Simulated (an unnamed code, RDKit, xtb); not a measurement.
**C4H5NOSe: ranking a sample of isomers**

Which of a sample of isomers of C4H5NOSe is the most stable in the gas at 298.15 K, and what are its properties? The sample is small against all isomers, and the most stable one of this formula need not be in it.

The funnel: GFN2-xTB relaxations, single points with a density functional, relaxations at r2SCAN-D4/def2-SVP, harmonic vibrations (at GFN2-xTB), and a last energy at a higher level. All values are calculated.

1 further run of the same task is left out (for a known fault of the program).

## (1) Candidates

Isomers were taken from a list of plausible structures; this is a sample, not all of them. That gives 14 candidates.

| label | SMILES | spin |
| --- | --- | --- |
| c051 | Nc1[se]ccc1O | singlet |
| c125 | COc1ncc[se]1 | singlet |
| c176 | O=CNC1=CC[Se]1 | singlet |
| c185 | C[C@]([SeH])(C#N)C=O | singlet |
| c255 | COc1cn[se]c1 | singlet |
| c265 | N#C[Se]CCC=O | singlet |
| c319 | C[Se]c1cocn1 | singlet |
| c482 | OCc1ccn[se]1 | singlet |
| c511 | Cc1n[se]cc1O | singlet |
| c661 | C=C(C#N)[Se@](C)=O | singlet |
| c753 | COc1cnc[se]1 | singlet |
| c843 | N#CC[C@H]([SeH])C=O | singlet |
| c902 | OCc1cc[se]n1 | singlet |
| c961 | N#C[C@@H]([SeH])[C@@H]1CO1 | singlet |

Candidates are built by distance geometry, with a force field where one applies, in up to four conformers (letters a to d).

## (2) Cheap relaxation of all starts

All 29 starts are relaxed the same way. One of them, c753a (taken from a list of plausible isomers, embedded by distance geometry and UFF), in full:

File start.xyz:

```xyz
12
c753a
C     -2.103382     1.444672     1.560802
C     -0.493248     0.536923    -0.022558
C      0.766379     0.180701    -0.355519
C      0.026540    -0.712398    -2.365041
N      1.025796    -0.460576    -1.580633
O     -0.757625     1.160292     1.157500
Se    -1.589972    -0.068686    -1.315124
H     -2.721915     0.518167     1.592452
H     -2.103781     1.977167     2.479769
H     -2.535104     2.153695     0.750541
H      1.579636     0.410754     0.300281
H      0.202947    -1.255285    -3.314920
```

Launch:

```bash
$ xtb start.xyz --gfn 2 --opt
```

Output, shortened:

```text
* xtb version 6.7.1
[...]
          :  # basis functions                  39          :
[...]
          :  # electrons                        38          :
[...]
          :  Hamiltonian                  GFN2-xTB          :
[...]
          :  net charge                          0          :
          :  unpaired electrons                  0          :
[...]
   *** convergence criteria satisfied after 12 iterations ***
[...]
   *** GEOMETRY OPTIMIZATION CONVERGED AFTER 9 ITERATIONS ***
[...]
   *** convergence criteria satisfied after 3 iterations ***
[...]
         ::                     SUMMARY                     ::
         :::::::::::::::::::::::::::::::::::::::::::::::::::::
         :: total energy             -21.248679771177 Eh    ::
         :: gradient norm              0.000364669147 Eh/a0 ::
         :: HOMO-LUMO gap              3.421330946561 eV    ::
         ::.................................................::
         :: SCC energy               -21.474920096078 Eh    ::
         :: -> isotropic ES            0.018332102118 Eh    ::
         :: -> anisotropic ES          0.001515345770 Eh    ::
         :: -> anisotropic XC          0.008859166399 Eh    ::
         :: -> dispersion             -0.009422655265 Eh    ::
         :: repulsion energy           0.226240324901 Eh    ::
         :: add. restraining           0.000000000000 Eh    ::
         :: total charge               0.000000000000 e     ::
         :::::::::::::::::::::::::::::::::::::::::::::::::::::
[...]
        19        2.0000           -0.3850467             -10.4777 (HOMO)
        20                         -0.2593151              -7.0563 (LUMO)
[...]
     #   Z          covCN         q      C6AA      α(0)
     1   6          3.662     0.041    20.158     6.441
     2   6          2.868     0.131    25.124     8.216
     3   6          3.112    -0.002    27.928     8.657
     4   6          2.945     0.051    26.865     8.501
     5   7          1.940    -0.191    25.938     7.552
     6   8          1.708    -0.245    18.053     5.737
     7  34          2.218    -0.089   238.720    26.922
     8   1          0.924     0.055     2.257     2.349
     9   1          0.925     0.072     2.059     2.244
    10   1          0.924     0.055     2.253     2.347
    11   1          0.926     0.058     2.218     2.329
    12   1          0.926     0.062     2.175     2.306
[...]
     #   Z sym  total        # sym  WBO       # sym  WBO       # sym  WBO
 ---------------------------------------------------------------------------
     1   6      3.935 --     9      0.977     6      0.975     8      0.966
                            10      0.965
     2   6      3.911 --     3      1.523     7      1.138     6      1.102
     3   6      3.966 --     2      1.523     5      1.258    11      0.955
     4   6      3.957 --     5      1.695     7      1.122    12      0.952
     5   7      3.176 --     4      1.695     3      1.258     7      0.182
     6   8      2.284 --     2      1.102     1      0.975
     7  34      2.680 --     2      1.138     4      1.122     5      0.182
     8   1      0.997 --     1      0.966
     9   1      0.994 --     1      0.977
    10   1      0.997 --     1      0.965
    11   1      0.997 --     3      0.955
    12   1      0.996 --     4      0.952
[...]
molecular dipole:
                 x           y           z       tot (Debye)
 q only:       -0.685       0.239       0.335
   full:       -0.864       0.287       0.389       2.516
molecular quadrupole (traceless):
[...]
          | TOTAL ENERGY              -21.248679771177 Eh   |
          | GRADIENT NORM               0.000364669147 Eh/α |
          | HOMO-LUMO GAP               3.421330946561 eV   |
           -------------------------------------------------
[...]
```

## (3) Distinct minima at GFN2-xTB

28 of the 29 relaxations converged; 3 ended on a minimum already found. 25 distinct structures remain, the lowest 22 here:

| label | start | SMILES after | spin | energy (kcal/mol) |
| --- | --- | --- | --- | --- |
| c511a | drawn | Cc1n[se]cc1O | singlet | 0.0 |
| c319a | drawn | C[Se]c1cocn1 | singlet | 0.0 |
| c125b | drawn | COc1ncc[se]1 | singlet | 0.3 |
| c125a | drawn | COc1ncc[se]1 | singlet | 3.1 |
| c255a | drawn | COc1cn[se]c1 | singlet | 7.4 |
| c753a | drawn | COc1cnc[se]1 | singlet | 7.4 |
| c753b | drawn | COc1cnc[se]1 | singlet | 7.4 |
| c902b | drawn | OCc1cc[se]n1 | singlet | 11.4 |
| c902a | drawn | OCc1cc[se]n1 | singlet | 11.7 |
| c051a | drawn | Nc1[se]ccc1O | singlet | 16.4 |
| c176a | drawn | O=CNC1=CC[Se]1 | singlet | 17.8 |
| c176b | drawn | O=CNC1=CC[Se]1 | singlet | 22.1 |
| c265d | drawn | N#C[Se]CCC=O | singlet | 38.4 |
| c843b | drawn | N#CC[C@H]([SeH])C=O | singlet | 39.8 |
| c843a | drawn | N#CC[C@H]([SeH])C=O | singlet | 40.0 |
| c961b | drawn | N#C[C@@H]([SeH])[C@@H]1CO1 | singlet | 40.7 |
| c843d | drawn | N#CC[C@H]([SeH])C=O | singlet | 40.9 |
| c265a | drawn | N#C[Se]CCC=O | singlet | 41.1 |
| c843c | drawn | N#CC[C@H]([SeH])C=O | singlet | 41.4 |
| c185a | drawn | C[C@]([SeH])(C#N)C=O | singlet | 42.2 |
| c265b | drawn | N#C[Se]CCC=O | singlet | 42.4 |
| c265c | drawn | N#C[Se]CCC=O | singlet | 42.9 |

## (4) Single points on the low minima

A choice of the minima (the low ones first, few conformers of a pattern, up to a cap) and the lowest that fell apart get a single point at r2SCAN-D4/def2-SVP on the tight-binding geometry, and one at HF/STO-3G for comparison. The lowest singlets are also tried as triplets at the same geometry (label ending in t). The first, c511a:

File input.yaml:

```yaml
crystal:
  periodic: [false, false, false]
  atoms:
    - symbol: C
      position_ang: [-2.241216, 1.024006, 0.398439]
    - symbol: C
      position_ang: [-1.145494, 0.117162, -0.060315]
    - symbol: C
      position_ang: [1.017037, -0.434783, -0.707743]
    - symbol: C
      position_ang: [0.190519, 0.571860, -0.296178]
    - symbol: "N"
      position_ang: [-1.388449, -1.148022, -0.261561]
    - symbol: O
      position_ang: [0.597263, 1.856117, -0.130633]
    - symbol: Se
      position_ang: [0.066735, -2.013391, -0.798581]
    - symbol: H
      position_ang: [-3.157701, 0.450855, 0.496630]
    - symbol: H
      position_ang: [-2.404745, 1.826482, -0.322211]
    - symbol: H
      position_ang: [-1.995854, 1.462480, 1.366826]
    - symbol: H
      position_ang: [2.058971, -0.351125, -0.946885]
    - symbol: H
      position_ang: [-0.150960, 2.392586, 0.157984]
basis:
  gaussian:
    orbitals: def2-SVP
scf:
  lower_state_search: off
hamiltonian:
  xc: r2scan
  dispersion: d4
```

Launch:

```bash
$ dft run input.yaml --threads 4 --pin off --max-ram 7830MiB --events-out events.jsonl --progress --plain --runs-dir runs
```

Output, shortened:

```text
Warning: RAYON_NUM_THREADS=4 ignored (pool sized by the plan → 4); use --threads N
Functional definition: r2SCAN
  name "r2SCAN"
[...]
1583 factors; their error is unknown
[...]
mean field -73097.13732118 eV, -2686.2702495341 hartree, gradient 3.0e-6 eV, S^2 0.000000; 0 other end points of the search recorded, 0 dependent functions left out
reference -73097.13733058 eV, -2686.2702498796 hartree; 39, 39 occupied and 102, 102 virtual orbitals, 1583 factors
Total energy: -73097.22591817 eV, -2686.2735054135 hartree
Checks for a lower state left out: stability, starts, cluster_reference, orbital_swaps, neighbouring_geometries, increment
```

It took 2.2 s on 4 threads of Arm Neoverse V1, shared host; peak memory 0.2 GiB.

Relative energies in kcal/mol, each column from its lowest structure that stays in one piece:

| label | SMILES | spin | GFN2-xTB | HF/STO-3G | r2SCAN-D4/def2-SVP |
| --- | --- | --- | --- | --- | --- |
| c051a | Nc1[se]ccc1O | singlet | 16.4 | 23.3 | 0.0 |
| c511a | Cc1n[se]cc1O | singlet | 0.0 | 15.2 | 1.1 |
| c125b | COc1ncc[se]1 | singlet | 0.3 | 7.0 | 1.4 |
| c319a | C[Se]c1cocn1 | singlet | 0.0 | 0.0 | 4.1 |
| c125a | COc1ncc[se]1 | singlet | 3.1 | 13.8 | 4.2 |
| c902a | OCc1cc[se]n1 | singlet | 11.7 | 22.6 | 8.4 |
| c176a | O=CNC1=CC[Se]1 | singlet | 17.8 | 42.6 | 9.3 |
| c176b | O=CNC1=CC[Se]1 | singlet | 22.1 | 39.5 | 9.8 |
| c902b | OCc1cc[se]n1 | singlet | 11.4 | 23.3 | 10.0 |
| c753b | COc1cnc[se]1 | singlet | 7.4 | 13.9 | 11.1 |
| c753a | COc1cnc[se]1 | singlet | 7.4 | 16.5 | 11.2 |
| c255a | COc1cn[se]c1 | singlet | 7.4 | 17.8 | 14.2 |
| c051at | Nc1[se]ccc1O | triplet | – | – | 73.6 |
| c511at | Cc1n[se]cc1O | triplet | – | – | 80.4 |
| c125bt | COc1ncc[se]1 | triplet | – | – | 81.6 |

## (5) Third filter: density-functional geometries

6 candidates are relaxed at r2SCAN-D4/def2-SVP (chosen among the lowest in one piece, one conformer a pattern). The first, c051a:

File input.yaml:

```yaml
crystal:
  periodic: [false, false, false]
  atoms:
    - {symbol: C, position_ang: [-1.364534, 0.663974, 0.253552]}
    - {symbol: C, position_ang: [-0.561839, -1.025647, -1.517616]}
    - {symbol: C, position_ang: [0.415545, -0.253535, -0.992299]}
    - {symbol: C, position_ang: [-0.025942, 0.680272, -0.014126]}
    - {symbol: "N", position_ang: [-1.963801, 1.536796, 1.177415]}
    - {symbol: O, position_ang: [0.842220, 1.513283, 0.613758]}
    - {symbol: Se, position_ang: [-2.242048, -0.639228, -0.830559]}
    - {symbol: H, position_ang: [-2.346212, 2.372011, 0.743302]}
    - {symbol: H, position_ang: [-2.694605, 1.088160, 1.717365]}
    - {symbol: H, position_ang: [-0.443978, -1.796975, -2.256373]}
    - {symbol: H, position_ang: [1.453383, -0.327558, -1.263824]}
    - {symbol: H, position_ang: [0.346009, 2.001750, 1.285293]}
basis:
  gaussian:
    orbitals: def2-SVP
hamiltonian:
  xc: {name: r2SCAN}
  dispersion: d4
scf:
  lower_state_search: "off"
relax:
  f_tol: 0.006
```

Launch:

```bash
$ dft run input.yaml --threads 4 --pin off --max-ram 7830MiB --events-out events.jsonl --progress --plain --runs-dir runs
```

Output, shortened:

```text
Warning: RAYON_NUM_THREADS=4 ignored (pool sized by the plan → 4); use --threads N
[...]
Functional definition: r2SCAN
  name "r2SCAN"
[...]
1583 factors; their error is unknown
[...]
mean field -73097.18744041 eV, -2686.2720913817 hartree, gradient 4.2e-6 eV, S^2 0.000000; 0 other end points of the search recorded, 0 dependent functions left out
[...]
reference -73097.18745004 eV, -2686.2720917358 hartree; 39, 39 occupied and 102, 102 virtual orbitals, 1583 factors
relax step   1: F+E_penalty+E_count = -73097.27571002 eV  Δ(F+E_penalty+E_count) = +0.000e0 eV  max|allowed force component| = 7.726e-1 eV/Å  Δτ_max = 0.0000 Å  (21 SCF iters, accepted)
[...]
relax step   6: F+E_penalty+E_count = -73097.34842349 eV  Δ(F+E_penalty+E_count) = -8.799e-4 eV  max|allowed force component| = 6.356e-2 eV/Å  Δτ_max = 0.0167 Å  (22 SCF iters, accepted)
[...]
Atom 3 at    -0.013933     0.666755    -0.001368 Å, force    -0.000942    -0.001266    -0.000852 eV/Å
Atom 4 at    -1.950883     1.600686     1.127504 Å, force    -0.000078    -0.001327    -0.002213 eV/Å
Atom 5 at     0.835421     1.473346     0.666583 Å, force     0.002346     0.000302     0.000244 eV/Å
Atom 6 at    -2.248321    -0.564811    -0.906531 Å, force    -0.001330     0.001202     0.000895 eV/Å
Atom 7 at    -2.582456     2.282315     0.706599 Å, force    -0.000278     0.000544     0.000182 eV/Å
Atom 8 at    -2.440628     1.143341     1.896647 Å, force     0.000261    -0.000419     0.001119 eV/Å
Atom 9 at    -0.447949    -1.795957    -2.302972 Å, force     0.001723     0.000385    -0.000303 eV/Å
Atom 10 at     1.499665    -0.404005    -1.209972 Å, force    -0.001670     0.000119     0.000116 eV/Å
Atom 11 at     0.258692     2.006023     1.247564 Å, force     0.000873     0.001221     0.000337 eV/Å
Dipole moment:    -0.394723     0.123629     0.165937 e Å
Checks for a lower state left out: stability, starts, cluster_reference, orbital_swaps, neighbouring_geometries, increment
```

It took 19 s on 4 threads of Arm Neoverse V1, shared host; peak memory 0.21 GiB.

Energy change by step (eV): 0.0000, -0.0461, -0.0593, -0.0653, -0.0718, -0.0727, -0.0728.

After the run. Bond lengths: C2–C3 1.369 Å, C1–C4 1.381 Å, C3–C4 1.430 Å, C1–N5 1.405 Å, C4–O6 1.348 Å, C1–Se7 1.901 Å, C2–Se7 1.863 Å, N5–H8 1.020 Å, N5–H9 1.020 Å, C2–H10 1.090 Å, C3–H11 1.092 Å, O6–H12 0.977 Å. Some angles: C2–C3–C4 114.2°, C3–C2–Se7 112.7°, C1–C4–C3 115.9°, C1–C4–O6 122.0°, C3–C4–O6 122.1°, C4–C1–N5 121.4°, C4–C1–Se7 110.1°, N5–C1–Se7 128.5°, C1–Se7–C2 87.1°, C2–C3–H11 123.7°.

## (6) After refinement

| label | spin | r2SCAN-D4/def2-SVP (kcal/mol) | r2SCAN-D4/def2-SVP, relaxed (kcal/mol) | time |
| --- | --- | --- | --- | --- |
| c051a | singlet | 0.0 | 0.0 | 19 s |
| c511a | singlet | 1.1 | 1.4 | 16 s |
| c125b | singlet | 1.4 | 2.1 | 16 s |
| c319a | singlet | 4.1 | 4.5 | 18 s |
| c902a | singlet | 8.4 | 8.6 | 38 s |
| c176a | singlet | 9.3 | 8.9 | 20 s |

c051a: Bond lengths: C2–C3 1.369 Å, C1–C4 1.381 Å, C3–C4 1.430 Å, C1–N5 1.405 Å, C4–O6 1.348 Å, C1–Se7 1.901 Å, C2–Se7 1.863 Å, N5–H8 1.020 Å, N5–H9 1.020 Å, C2–H10 1.090 Å, C3–H11 1.092 Å, O6–H12 0.977 Å. Some angles: C2–C3–C4 114.2°, C3–C2–Se7 112.7°, C1–C4–C3 115.9°, C1–C4–O6 122.0°, C3–C4–O6 122.1°, C4–C1–N5 121.4°, C4–C1–Se7 110.1°, N5–C1–Se7 128.5°, C1–Se7–C2 87.1°, C2–C3–H11 123.7°.

c511a: Bond lengths: C1–C2 1.500 Å, C2–C4 1.446 Å, C3–C4 1.373 Å, C2–N5 1.314 Å, C4–O6 1.356 Å, C3–Se7 1.854 Å, N5–Se7 1.821 Å, C1–H8 1.097 Å, C1–H9 1.105 Å, C1–H10 1.105 Å, C3–H11 1.090 Å, O6–H12 0.966 Å. Some angles: C1–C2–C4 121.7°, C1–C2–N5 120.0°, C4–C2–N5 118.3°, C2–C4–C3 113.3°, C2–C4–O6 123.5°, C3–C4–O6 123.2°, C4–C3–Se7 108.6°, C2–N5–Se7 109.2°, C3–Se7–N5 90.6°, C2–C1–H8 109.6°.

c125b: Bond lengths: C3–C4 1.366 Å, C2–N5 1.294 Å, C3–N5 1.375 Å, C1–O6 1.430 Å, C2–O6 1.327 Å, C2–Se7 1.900 Å, C4–Se7 1.873 Å, C1–H8 1.101 Å, C1–H9 1.096 Å, C1–H10 1.101 Å, C3–H11 1.094 Å, C4–H12 1.090 Å. Some angles: C3–C4–Se7 110.0°, C4–C3–N5 118.5°, C2–N5–C3 112.2°, N5–C2–O6 126.0°, N5–C2–Se7 115.5°, O6–C2–Se7 118.4°, C1–O6–C2 115.3°, C2–Se7–C4 83.7°, C3–C4–H12 127.9°, Se7–C4–H12 122.1°.

c319a: Bond lengths: C2–C3 1.371 Å, C2–N5 1.383 Å, C4–N5 1.298 Å, C3–O6 1.369 Å, C4–O6 1.345 Å, C1–Se7 1.948 Å, C2–Se7 1.894 Å, C1–H8 1.099 Å, C1–H9 1.097 Å, C1–H10 1.097 Å, C3–H11 1.086 Å, C4–H12 1.089 Å. Some angles: C2–C3–O6 107.3°, C3–C2–N5 108.9°, C3–C2–Se7 128.7°, N5–C2–Se7 122.5°, C2–N5–C4 104.5°, N5–C4–O6 114.6°, C3–O6–C4 104.8°, C1–Se7–C2 96.5°, C2–C3–H11 135.7°, O6–C3–H11 117.1°.

## (7) Are they minima? Harmonic frequencies

The lowest few in one piece go on as finalists (c176a drops out). In this search the thermal terms come from GFN2-xTB at its own nearest minimum. The first, c051a:

File start.xyz:

```xyz
12
c051a
C     -1.378426     0.708804     0.205447
C     -0.558376    -1.018455    -1.546578
C      0.441390    -0.284740    -0.967037
C     -0.013933     0.666755    -0.001368
N     -1.950883     1.600686     1.127504
O      0.835421     1.473346     0.666583
Se    -2.248321    -0.564811    -0.906531
H     -2.582456     2.282315     0.706599
H     -2.440628     1.143341     1.896647
H     -0.447949    -1.795957    -2.302972
H      1.499665    -0.404005    -1.209972
H      0.258692     2.006023     1.247564
```

Launch:

```bash
$ xtb start.xyz --gfn 2 --ohess tight
```

Output, shortened:

```text
* xtb version 6.7.1
[...]
          :  # basis functions                  39          :
[...]
          :  # electrons                        38          :
[...]
          :  Hamiltonian                  GFN2-xTB          :
[...]
          :  net charge                          0          :
          :  unpaired electrons                  0          :
[...]
   *** convergence criteria satisfied after 12 iterations ***
[...]
   *** GEOMETRY OPTIMIZATION CONVERGED AFTER 7 ITERATIONS ***
[...]
   *** convergence criteria satisfied after 3 iterations ***
[...]
         ::                     SUMMARY                     ::
         :::::::::::::::::::::::::::::::::::::::::::::::::::::
         :: total energy             -21.234343951768 Eh    ::
         :: gradient norm              0.000141762578 Eh/a0 ::
         :: HOMO-LUMO gap              3.412699623673 eV    ::
         ::.................................................::
         :: SCC energy               -21.476864646951 Eh    ::
         :: -> isotropic ES            0.028504295200 Eh    ::
         :: -> anisotropic ES          0.000174183467 Eh    ::
         :: -> anisotropic XC          0.006929463954 Eh    ::
         :: -> dispersion             -0.009802394404 Eh    ::
         :: repulsion energy           0.242520695183 Eh    ::
         :: add. restraining           0.000000000000 Eh    ::
         :: total charge               0.000000000000 e     ::
         :::::::::::::::::::::::::::::::::::::::::::::::::::::
[...]
        19        2.0000           -0.3703638             -10.0781 (HOMO)
        20                         -0.2449495              -6.6654 (LUMO)
[...]
molecular dipole:
                 x           y           z       tot (Debye)
 q only:       -0.303       0.328       0.350
   full:       -0.496       0.314       0.360       1.750
molecular quadrupole (traceless):
[...]
          | TOTAL ENERGY              -21.234343951773 Eh   |
          | TOTAL ENTHALPY            -21.143982434783 Eh   |
          | TOTAL FREE ENERGY         -21.182996887812 Eh   |
          | GRADIENT NORM               0.000141812037 Eh/α |
[...]
```

## (8) Thermal terms of the finalists

As xtb prints them, at 298.15 K, with its own treatment of low modes:

| label | SMILES | spin | lowest mode (cm⁻¹) | zero-point (kcal/mol) | G − E (kcal/mol) |
| --- | --- | --- | --- | --- | --- |
| c051a | Nc1[se]ccc1O | singlet | 50i | 51.9 | 32.2 |
| c511a | Cc1n[se]cc1O | singlet | 142 | 52.1 | 32.0 |
| c125b | COc1ncc[se]1 | singlet | 104 | 52.3 | 31.9 |
| c319a | C[Se]c1cocn1 | singlet | 48 | 52.0 | 31.2 |
| c902a | OCc1cc[se]n1 | singlet | 7 | 52.0 | 31.4 |

c051a keeps an imaginary mode, a small one that points to a nearly free motion; the harmonic terms are rough for it.

## (9) Energies at the top level

Single points at CCSD(T)/def2-SVP + MP2/def2-TZVPP - MP2/def2-SVP on the refined geometries decide the order.

c051a, CCSD(T)/def2-SVP:

File input.yaml:

```yaml
crystal:
  periodic: [false, false, false]
  atoms:
    - {symbol: C, position_ang: [-1.378426, 0.708804, 0.205447]}
    - {symbol: C, position_ang: [-0.558376, -1.018455, -1.546578]}
    - {symbol: C, position_ang: [0.441390, -0.284740, -0.967037]}
    - {symbol: C, position_ang: [-0.013933, 0.666755, -0.001368]}
    - {symbol: "N", position_ang: [-1.950883, 1.600686, 1.127504]}
    - {symbol: O, position_ang: [0.835421, 1.473346, 0.666583]}
    - {symbol: Se, position_ang: [-2.248321, -0.564811, -0.906531]}
    - {symbol: H, position_ang: [-2.582456, 2.282315, 0.706599]}
    - {symbol: H, position_ang: [-2.440628, 1.143341, 1.896647]}
    - {symbol: H, position_ang: [-0.447949, -1.795957, -2.302972]}
    - {symbol: H, position_ang: [1.499665, -0.404005, -1.209972]}
    - {symbol: H, position_ang: [0.258692, 2.006023, 1.247564]}
basis:
  gaussian:
    orbitals: def2-SVP
magnetization:
  spin_polarized: false
  initial_magnetization: 0
correlation:
  method: ccsd_t
  frozen_orbitals: {O: 1, C: 1, "N": 1, H: 0, Se: 9}
```

Launch:

```bash
$ dft run input.yaml --threads 4 --pin off --max-ram 7830MiB --events-out events.jsonl --progress --plain --runs-dir runs
```

Output, shortened:

```text
Warning: RAYON_NUM_THREADS=4 ignored (pool sized by the plan → 4); use --threads N
Functional definition: HF
  name "HF"
[...]
1426 factors; integrals over basis functions are off by at most 1.3e-3 eV
[...]
mean field -73007.72710891 eV, -2682.9844848376 hartree, gradient 7.5e-6 eV, S^2 0.000000; 0 other end points of the search recorded, 0 dependent functions left out; unrestricted orbitals would lower it
15 core orbitals not correlated: weight in the atoms' cores, before any rotation towards them, 1.000 or more for the frozen orbitals, at most 0.000 for the correlated occupied ones
reference -73007.72710891 eV, -2682.9844848376 hartree; 24, 24 occupied and 102, 102 virtual orbitals, 1426 factors
second order -30.34393541 eV of doubles, -0.00000000 eV of singles
cycle   1  -30.11071769 eV  change    2.3e-1 eV  update   1.3e-1
[...]
cycle  10  -31.09056393 eV  change    6.0e-6 eV  update   2.4e-5
perturbative correction -1.18635849 eV, -0.0435978705 hartree
Total energy: -73040.00403134 eV, -2684.1706398588 hartree
```

Run time: 40 s. Hardware: 4 threads of Arm Neoverse V1, shared host; peak memory 1.2 GiB.

(Part 1 of 2 ends here.)
